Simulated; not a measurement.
# HfF4: what a guessed cell relaxes into

The task: take a trial cell of HfF4 to zero force and stress.

Computed with an electronic-structure code (DFT PBE, scalar-relativistic, plane waves, PAW, unless a step's input says otherwise).

2 further runs of the same task are left out: 1 that didn't finish, 1 set aside as unsound or not needed.

## Step 1: The structure to begin with

Symmetry: Pm-3m, No. 221, cubic system. The conventional cell has a = 4.147 Å, b = 4.147 Å, c = 4.147 Å, α = 90.00°, β = 90.00°, γ = 90.00°. Hf (site symmetry m-3m) has 12 F at 2.93 Å as nearest neighbours. F (site symmetry 4/mmm) is surrounded by 10 F at 2.07 to 2.93 Å and 4 Hf at 2.93 Å. F (site symmetry m-3m) has 6 F at 2.07 Å as nearest neighbours.

Structure file:

```cif
data_structure
_symmetry_space_group_name_H-M 'P 1'
_symmetry_Int_Tables_number 1
_cell_length_a 4.1472
_cell_length_b 4.1472
_cell_length_c 4.1472
_cell_angle_alpha 90.000
_cell_angle_beta 90.000
_cell_angle_gamma 90.000
_cell_volume 71.33
loop_
_atom_site_label
_atom_site_type_symbol
_atom_site_fract_x
_atom_site_fract_y
_atom_site_fract_z
_atom_site_occupancy
Hf1 Hf 0.50000 0.50000 0.50000 1
F1 F 0.50000 0.00000 0.00000 1
F2 F 0.00000 0.50000 0.00000 1
F3 F 0.00000 0.00000 0.50000 1
F4 F 0.00000 0.00000 0.00000 1
```

Recipe of the guess: random cell by space group and Wyckoff sites (Pm-3m, No. 221). The dimensions are guesses.

## Step 2: The guess as it stands, on a coarse mesh

input.yaml

```yaml
crystal:
  lattice:
    - [4.14722729, 0.0, 0.0]
    - [0.0, 4.14722729, 0.0]
    - [0.0, 0.0, 4.14722729]
  atoms:
    - { symbol: Hf, position: [0.5, 0.5, 0.5] }
    - { symbol: F, position: [0.5, 0.0, 0.0] }
    - { symbol: F, position: [0.0, 0.5, 0.0] }
    - { symbol: F, position: [0.0, 0.0, 0.5] }
    - { symbol: F, position: [0.0, 0.0, 0.0] }
basis:
  ecutwfc: 420
kpoints:
  mp_grid: { grid: [4, 4, 4] }
hamiltonian:
  xc: pbe
scf:
  occupations: { method: gaussian, width: 0.1 }
  lower_state_search: "off"
output:
  forces: true
  stress: true
  eigenvalues: true
```

On the command line:

```bash
dft run input.yaml --threads 1 --pin off --max-ram 2048MiB --backend cpu --events-out ev --progress --plain --runs-dir out
```

Output (excerpt; [...] marks lines left out):

```text
[...]
SCF converged after 10 iterations
Free energy (F): -18946.882306 eV
[...]
E sigma→0 (E₀):  -18946.855243 eV
Entropy (-TS):   -0.054126 eV (-10.825 meV/atom)
Fermi energy:    8.124384 eV
[...]
--- Forces (eV/Å), atoms counted from 1 ---
  atom   1  Hf     0.00000000     0.00000000    -0.00000000
  atom   2  F     -0.00000000    -0.00000000    -0.00000000
  atom   3  F      0.00000000     0.00000000     0.00000000
  atom   4  F      0.00000000     0.00000000     0.00000000
  atom   5  F     -0.00000000     0.00000000    -0.00000000
[...]
--- Stress (GPa, compression-positive) ---
      -11.157059       0.000000       0.000000
        0.000000     -11.157059       0.000000
        0.000000       0.000000     -11.157059
  P = ⅓ Tr σ = -11.1571 GPa (-111.571 kbar)
--- Band table (eV; the first three rows and the last of 10) ---
[...]
```

It took 1.4 s on 1 thread of Intel Xeon Platinum 8488C (Sapphire Rapids), shared host; peak memory 0.35 GiB.

Read-out: pressure -11.2 GPa, largest force 0.00 eV/Å, gap on this mesh none (metal). A cheap, loose relaxation comes first.

## Step 3: Rough relaxation on the coarse mesh

Edit input.yaml of step 2 so:

```diff
@@ -24 +24,6 @@
   eigenvalues: true
+relax:
+  adjacent_minimum: "off"
+  f_tol: 0.04
+  max_steps: 70
+  cell: { stress_tol: 0.4 }
```

On the command line:

```bash
dft run input.yaml --threads 1 --pin off --max-ram 2048MiB --backend cpu --events-out ev --progress --plain --runs-dir out
```

Output:

```text
Warning: RAYON_NUM_THREADS=1 ignored (pool sized by the plan → 1); use --threads N
Engine: dft, x86_64-unknown-linux-gnu
Pseudopotentials: kind: paw
Pseudopotential: Hf, paw, valence charge 26, recommended cutoff 420 eV (normal), Hf.paw
Pseudopotential: F, paw, valence charge 7, recommended cutoff 420 eV (normal), F.paw
Functional definition: PBE
  parameter kappa = 0.804
  parameter beta = 0.06672455060314922
  exchange = pbe_x(kappa = kappa, mu = beta*pi^2/3)
  correlation = pbe_c(beta = beta)
Crystal: 5 atoms, lattice volume = 71.330 Å³
Basis set: ecut = 420 eV, 1365 PW (Γ), exchange–correlation on 60×60×60 points (8 copies of the dense FFT grid, shifted against one another)
Bands: 33, of which v1, the nominal top of the filled ones, is band 27 counted from 1 (26 counted from 0)
Symmetry: 48 space group operations
Space group: Pm-3m (ITA 221), of the structure as read, at distance tolerance 4.1e-5 Å
k-points: 10 of 64
Non-local potential: Hf, projectors of the file, l = 0: 3, l = 1: 2, l = 2: 2, l = 3: 3
Non-local potential: F, projectors of the file, l = 0: 2, l = 1: 2, l = 2: 1
PAW form: soft (Blöchl's): semilocal exchange-correlation on the pseudo side does not see the compensation charge
PAW one-centre angular grid: Hf, 590 points (default); XC on 64 Gauss nodes
PAW one-centre angular grid: F, 110 points (default); XC on 64 Gauss nodes
Initial density: superposition of atomic densities (neutral atoms: chi_scale 0, normalization atom), corrected by the library's trained network
Initial wavefunctions: pseudopotential atomic-orbital guess
Functional: x = pbe(κ = 0.804, μ = 0.2195149727645171), c = pbe(β = 0.06672455060314922)
SCF iter   1: F=—  HF=-18946.941088 eV  |F-HF|=—  |Δ(HF+E_count)|=         —  Δρ=3.89e-2  dr2=1.55e0  ethr=1.77e-3  ⟨swp⟩=4.4  Hψ=1095  notcnv=0
preconditioner: auto → Kerker (q_TF=auto, 2.605 Å⁻¹)  [metal: Δε(μ)=0.050 eV  Ē_g=11.290 eV  σ=0.100 eV  W_gap=0.28  n_scr=18 (ndim 8)  ℏωp=29.8 eV  f_vac=0.000  D(μ)=6.43/eV (n_scr^D=80)]
SCF iter   2: F=—  HF=-18946.886100 eV  |F-HF|=—  |Δ(HF+E_count)|=   5.50e-2  Δρ=1.50e-2  dr2=1.49e-1  ethr=1.77e-3  ⟨swp⟩=1.0  Hψ=410  notcnv=0
SCF iter   3: F=—  HF=-18946.880981 eV  |F-HF|=—  |Δ(HF+E_count)|=   5.12e-3  Δρ=3.62e-3  dr2=1.44e-2  ethr=2.76e-4  ⟨swp⟩=1.0  Hψ=330  notcnv=0
SCF iter   4: F=—  HF=-18946.882013 eV  |F-HF|=—  |Δ(HF+E_count)|=   1.03e-3  Δρ=3.63e-3  dr2=1.08e-2  ethr=2.67e-5  ⟨swp⟩=2.0  Hψ=448  notcnv=0
SCF iter   5: F=—  HF=-18946.881484 eV  |F-HF|=—  |Δ(HF+E_count)|=   5.29e-4  Δρ=2.50e-3  dr2=5.21e-3  ethr=2.00e-5  ⟨swp⟩=1.0  Hψ=330  notcnv=0
SCF iter   6: F=—  HF=-18946.881270 eV  |F-HF|=—  |Δ(HF+E_count)|=   2.13e-4  Δρ=2.47e-4  dr2=3.79e-5  ethr=9.64e-6  ⟨swp⟩=1.0  Hψ=330  notcnv=0
SCF iter   7: F=—  HF=-18946.882306 eV  |F-HF|=—  |Δ(HF+E_count)|=   1.04e-3  Δρ=2.01e-4  dr2=3.35e-5  ethr=7.02e-8  ⟨swp⟩=2.1  Hψ=606  notcnv=0
SCF iter   8: F=—  HF=-18946.882306 eV  |F-HF|=—  |Δ(HF+E_count)|=   4.06e-8  Δρ=8.10e-5  dr2=6.51e-6  ethr=6.21e-8  ⟨swp⟩=1.0  Hψ=330  notcnv=0
SCF iter   9: F=—  HF=-18946.882306 eV  |F-HF|=—  |Δ(HF+E_count)|=   1.66e-7  Δρ=3.67e-5  dr2=1.29e-6  ethr=1.20e-8  ⟨swp⟩=1.0  Hψ=330  notcnv=0
SCF iter  10: F=-18946.882306 eV  HF=-18946.882306 eV  |F-HF|=4.45e-8  |Δ(HF+E_count)|=   2.43e-8  Δρ=4.68e-6  dr2=2.15e-8  ethr=1.85e-10  ⟨swp⟩=3.1  Hψ=1132  notcnv=0
SCF 1 converged in 10 iterations: F = -18946.882306 eV  dr2 = 2.15e-8
relax step   1: F+E_penalty+E_count = -18946.88230617 eV  Δ(F+E_penalty+E_count) = +0.000e0 eV  max|allowed force component| = 1.664e-29 eV/Å  Δτ_max = 0.0000 Å  P = -11.157 GPa  Ω = 71.330 Å³  (10 SCF iters, dr2 threshold 1.00e-7 eV, accepted)
Crystal: 5 atoms, lattice volume = 61.398 Å³
Basis set: ecut = 420 eV, 1213 PW (Γ), exchange–correlation on 60×60×60 points (8 copies of the dense FFT grid, shifted against one another)
Initial density: handed on by an earlier stage of this run
Initial wavefunctions: those handed on with the density
SCF iter   1: F=—  HF=-18948.176881 eV  |F-HF|=—  |Δ(HF+E_count)|=         —  Δρ=1.03e-1  dr2=1.22e1  ethr=3.10e-3  ⟨swp⟩=4.7  Hψ=1114  notcnv=0
preconditioner: auto → Kerker (q_TF=auto, 2.671 Å⁻¹)  [metal: Δε(μ)=0.070 eV  Ē_g=11.751 eV  σ=0.100 eV  W_gap=0.36  n_scr=18 (ndim 8)  ℏωp=32.1 eV  f_vac=0.000  D(μ)=8.41/eV (n_scr^D=122)]
SCF iter   2: F=—  HF=-18947.766125 eV  |F-HF|=—  |Δ(HF+E_count)|=   4.11e-1  Δρ=5.35e-2  dr2=3.56e0  ethr=3.10e-3  ⟨swp⟩=1.9  Hψ=443  notcnv=0  defer=4
SCF iter   3: F=—  HF=-18947.517285 eV  |F-HF|=—  |Δ(HF+E_count)|=   2.49e-1  Δρ=4.21e-2  dr2=2.02e0  ethr=3.10e-3  ⟨swp⟩=1.6  Hψ=337  notcnv=0  defer=4
SCF iter   4: F=—  HF=-18947.358143 eV  |F-HF|=—  |Δ(HF+E_count)|=   1.59e-1  Δρ=3.26e-2  dr2=1.12e0  ethr=3.10e-3  ⟨swp⟩=1.5  Hψ=381  notcnv=0  defer=2
SCF iter   5: F=—  HF=-18947.331597 eV  |F-HF|=—  |Δ(HF+E_count)|=   2.65e-2  Δρ=2.20e-2  dr2=3.08e-1  ethr=2.08e-3  ⟨swp⟩=1.0  Hψ=328  notcnv=0  defer=2
SCF iter   6: F=—  HF=-18947.331601 eV  |F-HF|=—  |Δ(HF+E_count)|=   3.83e-6  Δρ=1.52e-2  dr2=2.03e-1  ethr=5.70e-4  ⟨swp⟩=1.0  Hψ=402  notcnv=0  defer=2
SCF iter   7: F=—  HF=-18947.324499 eV  |F-HF|=—  |Δ(HF+E_count)|=   7.10e-3  Δρ=5.30e-3  dr2=2.79e-2  ethr=3.75e-4  ⟨swp⟩=1.0  Hψ=326  notcnv=0  defer=2
SCF iter   8: F=—  HF=-18947.323507 eV  |F-HF|=—  |Δ(HF+E_count)|=   9.92e-4  Δρ=6.40e-4  dr2=2.57e-4  ethr=5.17e-5  ⟨swp⟩=1.0  Hψ=326  notcnv=0  defer=2
SCF iter   9: F=—  HF=-18947.324974 eV  |F-HF|=—  |Δ(HF+E_count)|=   1.47e-3  Δρ=6.35e-5  dr2=1.49e-6  ethr=4.76e-7  ⟨swp⟩=1.9  Hψ=416  notcnv=0  defer=2
SCF iter  10: F=—  HF=-18947.324976 eV  |F-HF|=—  |Δ(HF+E_count)|=   1.56e-6  Δρ=1.90e-4  dr2=2.96e-5  ethr=9.26e-10  ⟨swp⟩=6.6  Hψ=1391  notcnv=0
SCF iter  11: F=-18947.324975 eV  HF=-18947.324975 eV  |F-HF|=2.73e-8  |Δ(HF+E_count)|=   9.78e-7  Δρ=7.32e-6  dr2=4.60e-8  ethr=9.26e-10  ⟨swp⟩=2.6  Hψ=1197  notcnv=0
SCF 2 converged in 11 iterations: F = -18947.324975 eV  dr2 = 4.60e-8
relax step   2: F+E_penalty+E_count = -18947.32497456 eV  Δ(F+E_penalty+E_count) = -4.427e-1 eV  max|allowed force component| = 9.874e-30 eV/Å  Δτ_max = 0.0000 Å  P = -0.232 GPa  Ω = 61.398 Å³  energy of the carried Pulay correction = +4.809e-2 eV  (11 SCF iters, dr2 threshold 5.00e-7 eV, accepted)
Basis set: ecut = 420 eV, 1213 PW (Γ), exchange–correlation on 54×54×54 points (8 copies of the dense FFT grid, shifted against one another)
Initial wavefunctions: pseudopotential atomic-orbital guess (no wavefunctions were taken with the density)
iter 1 solved again at ethr=1.70e-7 eV; its pass at ethr=3.10e-3 eV (dr2=9.16e-5 eV) is discarded
SCF iter   1: F=—  HF=-18947.306396 eV  |F-HF|=—  |Δ(HF+E_count)|=         —  Δρ=1.03e-3  dr2=1.20e-4  ethr=1.70e-7  ⟨swp⟩=3.1  Hψ=1958  notcnv=0
preconditioner: auto → Resta (q_TF=auto, 2.671 Å⁻¹)  ε∞=6.3  [insulator: Δε(μ)=0.142 eV  Ē_g=14.849 eV  σ=0.100 eV  W_gap=0.61  n_scr=18 (ndim 8)  ℏωp=34.2 eV  f_vac=0.000  D(μ)=10.32/eV (n_scr^D=170)  ε∞_Penn≈6.3]
SCF iter   2: F=—  HF=-18947.306438 eV  |F-HF|=—  |Δ(HF+E_count)|=   4.26e-5  Δρ=4.61e-4  dr2=1.64e-5  ethr=1.70e-7  ⟨swp⟩=2.0  Hψ=515  notcnv=0
SCF iter   3: F=—  HF=-18947.306435 eV  |F-HF|=—  |Δ(HF+E_count)|=   3.52e-6  Δρ=1.51e-4  dr2=1.19e-5  ethr=3.03e-8  ⟨swp⟩=2.0  Hψ=568  notcnv=0
SCF iter   4: F=—  HF=-18947.306435 eV  |F-HF|=—  |Δ(HF+E_count)|=   3.90e-8  Δρ=5.43e-5  dr2=2.05e-6  ethr=2.20e-8  ⟨swp⟩=2.0  Hψ=400  notcnv=0
SCF iter   5: F=—  HF=-18947.306443 eV  |F-HF|=—  |Δ(HF+E_count)|=   8.11e-6  Δρ=2.14e-5  dr2=4.97e-7  ethr=3.80e-9  ⟨swp⟩=2.0  Hψ=411  notcnv=0
SCF iter   6: F=—  HF=-18947.306443 eV  |F-HF|=—  |Δ(HF+E_count)|=   1.16e-7  Δρ=7.59e-6  dr2=4.42e-8  ethr=9.20e-10  ⟨swp⟩=2.0  Hψ=506  notcnv=0
SCF iter   7: F=-18947.306443 eV  HF=-18947.306443 eV  |F-HF|=1.34e-9  |Δ(HF+E_count)|=   3.71e-9  Δρ=1.46e-6  dr2=1.14e-9  ethr=5.93e-12  ⟨swp⟩=3.2  Hψ=1233  notcnv=0
SCF 3 converged in 7 iterations: F = -18947.306443 eV  dr2 = 1.14e-9
relax step   3: F+E_penalty+E_count = -18947.30644263 eV  Δ(F+E_penalty+E_count) = +1.853e-2 eV  max|allowed force component| = 1.921e-29 eV/Å  Δτ_max = 0.0000 Å  P = -1.000 GPa  Ω = 61.398 Å³  stress off target by 1.00e0 GPa  SCF on the basis re-selected at this cell (its energy is not comparable with the rows above)  (7 SCF iters)
basis re-selected at this cell: Δ(F+E_penalty+E_count) = +1.853e-2 eV, ΔP = -0.768 GPa vs the last step (what re-selecting the basis moved, of the pressure what is left beyond the Pulay correction that the steps carried, after the strain that the cell walked since its last selection, with what the two solves' SCF thresholds leave and, on support functions, any second-order correction that the steps lacked; it is no measure of the basis error at this ecutwfc). The dense FFT grid was sized anew with the basis: this SCF ran on 27×27×27 points, the steps before it on 30×30×30, so part of this shift can come from that change (see relax.cell in the input reference). This SCF's stress stands 1.00e0 GPa from its target on what of the cell is left free (relax.cell.stress_tol is 4.00e-1 GPa) and its largest allowed force component is 1.92e-29 eV/Å (relax.f_tol is 4.00e-2 eV/Å): not within both, so this SCF does not close the relaxation
Crystal: 5 atoms, lattice volume = 60.622 Å³
iter 1 solved again at ethr=7.77e-4 eV; its pass at ethr=3.10e-3 eV (dr2=4.20e-1 eV) is discarded
SCF iter   1: F=—  HF=-18947.325916 eV  |F-HF|=—  |Δ(HF+E_count)|=         —  Δρ=2.08e-2  dr2=4.18e-1  ethr=7.77e-4  ⟨swp⟩=1.0  Hψ=1162  notcnv=0
preconditioner: auto → Kerker (q_TF=auto, 2.676 Å⁻¹)  [metal: Δε(μ)=0.079 eV  Ē_g=14.816 eV  σ=0.100 eV  W_gap=0.41  n_scr=18 (ndim 8)  ℏωp=34.4 eV  f_vac=0.000  D(μ)=9.14/eV (n_scr^D=146)]
SCF iter   2: F=—  HF=-18947.314789 eV  |F-HF|=—  |Δ(HF+E_count)|=   1.11e-2  Δρ=7.45e-3  dr2=6.74e-2  ethr=7.74e-4  ⟨swp⟩=1.0  Hψ=330  notcnv=0
preconditioner: auto → Resta (q_TF=auto, 2.676 Å⁻¹)  ε∞=6.3  [insulator: Δε(μ)=0.139 eV  Ē_g=14.896 eV  σ=0.100 eV  W_gap=0.50  n_scr=18 (ndim 8)  ℏωp=34.4 eV  f_vac=0.000  D(μ)=10.16/eV (n_scr^D=170)  ε∞_Penn≈6.3]
SCF iter   3: F=—  HF=-18947.312197 eV  |F-HF|=—  |Δ(HF+E_count)|=   2.59e-3  Δρ=2.42e-3  dr2=5.05e-3  ethr=1.25e-4  ⟨swp⟩=1.0  Hψ=330  notcnv=0
SCF iter   4: F=—  HF=-18947.312206 eV  |F-HF|=—  |Δ(HF+E_count)|=   8.26e-6  Δρ=6.73e-4  dr2=1.26e-4  ethr=9.35e-6  ⟨swp⟩=2.0  Hψ=448  notcnv=0
SCF iter   5: F=—  HF=-18947.312006 eV  |F-HF|=—  |Δ(HF+E_count)|=   1.99e-4  Δρ=3.32e-4  dr2=4.93e-5  ethr=2.33e-7  ⟨swp⟩=2.0  Hψ=605  notcnv=0
SCF iter   6: F=—  HF=-18947.312016 eV  |F-HF|=—  |Δ(HF+E_count)|=   9.36e-6  Δρ=6.21e-5  dr2=2.09e-6  ethr=9.13e-8  ⟨swp⟩=2.1  Hψ=546  notcnv=0
SCF iter   7: F=-18947.312017 eV  HF=-18947.312017 eV  |F-HF|=5.15e-8  |Δ(HF+E_count)|=   8.93e-7  Δρ=2.03e-5  dr2=3.19e-7  ethr=9.26e-10  ⟨swp⟩=5.0  Hψ=1349  notcnv=0
SCF 4 converged in 7 iterations: F = -18947.312017 eV  dr2 = 3.19e-7
relax step   4: F+E_penalty+E_count = -18947.31201654 eV  Δ(F+E_penalty+E_count) = -5.574e-3 eV  max|allowed force component| = 3.408e-29 eV/Å  Δτ_max = 0.0000 Å  P = +0.340 GPa  Ω = 60.622 Å³  energy of the carried Pulay correction = +3.941e-3 eV  (7 SCF iters, dr2 threshold 5.00e-7 eV, accepted)
iter 1 solved again at ethr=3.32e-8 eV; its pass at ethr=3.10e-3 eV (dr2=1.79e-5 eV) is discarded
SCF iter   1: F=—  HF=-18947.308620 eV  |F-HF|=—  |Δ(HF+E_count)|=         —  Δρ=1.45e-4  dr2=3.89e-6  ethr=3.32e-8  ⟨swp⟩=3.0  Hψ=2085  notcnv=0
preconditioner: auto → Resta (q_TF=auto, 2.676 Å⁻¹)  ε∞=6.3  [insulator: Δε(μ)=0.140 eV  Ē_g=14.908 eV  σ=0.100 eV  W_gap=0.60  n_scr=18 (ndim 8)  ℏωp=34.4 eV  f_vac=0.000  D(μ)=10.24/eV (n_scr^D=170)  ε∞_Penn≈6.3]
SCF iter   2: F=—  HF=-18947.308545 eV  |F-HF|=—  |Δ(HF+E_count)|=   7.49e-5  Δρ=9.05e-5  dr2=2.69e-6  ethr=7.21e-9  ⟨swp⟩=2.0  Hψ=568  notcnv=0
SCF iter   3: F=—  HF=-18947.308545 eV  |F-HF|=—  |Δ(HF+E_count)|=   3.16e-7  Δρ=3.45e-5  dr2=3.81e-7  ethr=4.99e-9  ⟨swp⟩=1.0  Hψ=330  notcnv=0
SCF iter   4: F=—  HF=-18947.308546 eV  |F-HF|=—  |Δ(HF+E_count)|=   1.59e-7  Δρ=9.05e-6  dr2=6.22e-8  ethr=7.05e-10  ⟨swp⟩=1.0  Hψ=330  notcnv=0
SCF iter   5: F=—  HF=-18947.308546 eV  |F-HF|=—  |Δ(HF+E_count)|=   8.11e-9  Δρ=3.55e-6  dr2=6.57e-9  ethr=1.15e-10  ⟨swp⟩=2.0  Hψ=517  notcnv=0
SCF iter   6: F=—  HF=-18947.308546 eV  |F-HF|=—  |Δ(HF+E_count)|=  5.75e-10  Δρ=2.51e-6  dr2=5.39e-9  ethr=5.93e-12  ⟨swp⟩=4.0  Hψ=1140  notcnv=0
SCF iter   7: F=-18947.308546 eV  HF=-18947.308546 eV  |F-HF|=1.46e-10  |Δ(HF+E_count)|=  2.40e-10  Δρ=5.53e-7  dr2=1.93e-10  ethr=5.93e-12  ⟨swp⟩=3.0  Hψ=1184  notcnv=0
SCF 5 converged in 7 iterations: F = -18947.308546 eV  dr2 = 1.93e-10
relax step   5: F+E_penalty+E_count = -18947.30854556 eV  Δ(F+E_penalty+E_count) = +3.471e-3 eV  max|allowed force component| = 7.154e-30 eV/Å  Δτ_max = 0.0000 Å  P = +0.244 GPa  Ω = 60.622 Å³  stress off target by 2.44e-1 GPa  SCF on the basis re-selected at this cell (its energy is not comparable with the rows above)  (7 SCF iters)
basis re-selected at this cell: Δ(F+E_penalty+E_count) = +3.471e-3 eV, ΔP = -0.096 GPa vs the last step (what re-selecting the basis moved, of the pressure what is left beyond the Pulay correction that the steps carried, after the strain that the cell walked since its last selection, with what the two solves' SCF thresholds leave and, on support functions, any second-order correction that the steps lacked; it is no measure of the basis error at this ecutwfc). This SCF's stress stands 2.44e-1 GPa from its target on what of the cell is left free (relax.cell.stress_tol is 4.00e-1 GPa) and its largest allowed force component is 7.15e-30 eV/Å (relax.f_tol is 4.00e-2 eV/Å): within both
SCF converged after 7 iterations
Free energy (F): -18947.308546 eV
Harris-Foulkes:  -18947.308546 eV  (|F-HF|=1.46e-10)
Internal energy: -18947.257333 eV  (E = F + TS)
E sigma→0 (E₀):  -18947.282940 eV
Entropy (-TS):   -0.051212 eV (-10.242 meV/atom)
Fermi energy:    10.964901 eV
--- Per-component energies (eV) ---
  E_band       = -259.310723
  E_kinetic    = 1231.383126
  E_local      = -7537.018374  (includes V_loc(G=0)·N_el)
  E_nonlocal   = -952.258119
  E_hartree    = 3243.190829
  E_xc         = -611.017080
  E_vxc        = -664.778859  (∫ρ·V_xc dr)
  E_paw        = -7720.553455  (= ΣΔE_a)
  E_vpaw       = 1176.971671  (= ΣTr[D̂ρ^β])
  E_aug_tail   = 0.008136  (compensation charges beyond the density's cutoff)
  E_ewald      = -6600.992396
  E_smearing   = -0.051212  (= −TS)
  E_closure    = -0.000000  (closes the sum)
  Σ components = -18947.308546   (vs F -18947.308546, Δ=0.00e0)
--- Forces (eV/Å), atoms counted from 1 ---
  atom   1  Hf     0.00000000    -0.00000000     0.00000000
  atom   2  F     -0.00000000     0.00000000     0.00000000
  atom   3  F     -0.00000000     0.00000000     0.00000000
  atom   4  F     -0.00000000     0.00000000     0.00000000
  atom   5  F      0.00000000     0.00000000     0.00000000
  max |Σ_I F_I| component: 6.30e-30 eV/Å
--- Stress (GPa, compression-positive) ---
        0.243518      -0.000000       0.000000
       -0.000000       0.243518      -0.000000
       -0.000000      -0.000000       0.243518
  P = ⅓ Tr σ = 0.2435 GPa (2.435 kbar)
--- Band table (eV; the first three rows and the last of 10) ---
  k-point 0: bands = ["-54.6802", "-23.1026", "-23.1026", "-23.1026", "-14.1692", "-12.4453", "-12.4453", "-9.7249", "-4.7029", "-4.6790", "-4.6790", "-4.6790", "-4.6508", "-4.6508", "-4.6508", "3.3251", "3.3251", "3.3251", "5.9084", "5.9084", "5.9084", "6.2150", "6.2150", "6.2150", "9.5865", "9.8202", "9.8202", "11.0414", "11.0414", "11.0414", "11.5238", "11.5238", "11.5238"]
  k-point 1: bands = ["-54.6798", "-23.1239", "-23.1010", "-23.1010", "-13.9782", "-12.5671", "-12.4375", "-9.9038", "-4.7032", "-4.6777", "-4.6777", "-4.6758", "-4.6528", "-4.6499", "-4.6499", "3.4105", "3.4105", "3.8526", "5.4765", "5.7150", "5.7150", "5.9807", "6.0509", "6.0509", "9.9975", "10.3283", "10.4910", "11.0196", "11.0196", "11.0667", "11.5697", "11.9863", "11.9863"]
  k-point 2: bands = ["-54.6795", "-23.1451", "-23.0994", "-23.0994", "-13.7160", "-12.7681", "-12.4298", "-10.0679", "-4.7035", "-4.6765", "-4.6765", "-4.6726", "-4.6547", "-4.6490", "-4.6490", "3.5019", "3.5019", "4.1196", "5.1315", "5.5677", "5.5677", "5.8592", "5.8592", "6.7475", "8.4584", "10.8537", "11.0035", "11.0035", "11.0915", "11.6165", "12.4385", "12.4385", "13.7080"]
  k-point 9: bands = ["-54.6781", "-23.1306", "-23.1306", "-23.1306", "-12.7365", "-12.7365", "-12.7365", "-11.3291", "-4.7046", "-4.6752", "-4.6752", "-4.6752", "-4.6529", "-4.6529", "-4.6529", "4.2717", "4.2717", "4.2717", "6.3873", "6.5815", "6.5815", "6.5815", "7.0092", "7.0092", "7.8995", "7.8995", "7.8995", "11.2108", "11.2108", "11.2108", "12.0974", "12.0974", "13.1815"]
--- Relaxed structure (3 steps of the walk, 3 accepted, 2 SCFs on fresh bases) ---
  F+E_penalty+E_count = -18947.30854556 eV   max|allowed force component| = 7.154e-30 eV/Å   (the final SCF, on the basis selected at the relaxed cell)
  cell:  # Å, volume = 60.6215 Å³
    - [3.928338449165731, 3.843835180672858e-33, 8.987673073807101e-34]
    - [3.715439851047043e-33, 3.928338449165731, 2.5679065925163143e-34]
    - [8.345696425678021e-34, 2.5679065925163143e-34, 3.928338449165731]
  atoms:
    - { symbol: Hf, position: [0.5, 0.5, 0.5] }
    - { symbol: F, position: [0.5, -2.4477211010396165e-35, -3.869914784333643e-37] }
    - { symbol: F, position: [-1.3157710266430632e-35, 0.5, -2.321948870553514e-36] }
    - { symbol: F, position: [3.869914784501065e-37, 1.9059330312437344e-35, 0.5] }
    - { symbol: F, position: [6.230562802656694e-35, -4.643897741104959e-36, -3.869914784289586e-37] }
```

It took 6.6 s on 1 thread of Intel Xeon Platinum 8488C (Sapphire Rapids), shared host; peak memory 0.38 GiB.

The steps of the relaxation:

| step | energy from step 1 (eV/cell) | largest force component (eV/Å) | pressure (GPa) | volume (Å³) |
| --- | --- | --- | --- | --- |
| 1 | 0.0000 | 0.0000 | -11.16 | 71.33 |
| 2 | -0.4427 | 0.0000 | -0.23 | 61.40 |
| 3 | -0.4241 | 0.0000 | -1.00 | 61.40 |
| 4 | -0.4297 | 0.0000 | 0.34 | 60.62 |
| 5 | -0.4262 | 0.0000 | 0.24 | 60.62 |

Step 1 is the start. Steps 3, 5 each repeat the geometry before them on a plane-wave basis chosen anew, so the energy can jump there without any move.

|  | before | after | change |
| --- | --- | --- | --- |
| a (Å) | 4.147 | 3.928 | -5.3 % |
| b (Å) | 4.147 | 3.928 | -5.3 % |
| c (Å) | 4.147 | 3.928 | -5.3 % |
| volume (Å³/atom) | 14.27 | 12.12 | -15.0 % |
| shortest distance (Å) | 2.074 | 1.964 | -5.3 % |
| space group (0.01 Å) | Pm-3m | Pm-3m | same |

Forces and stress were held to the start's 48 operations: a distortion of lower symmetry was not tested.

[end of part 1 of 2]
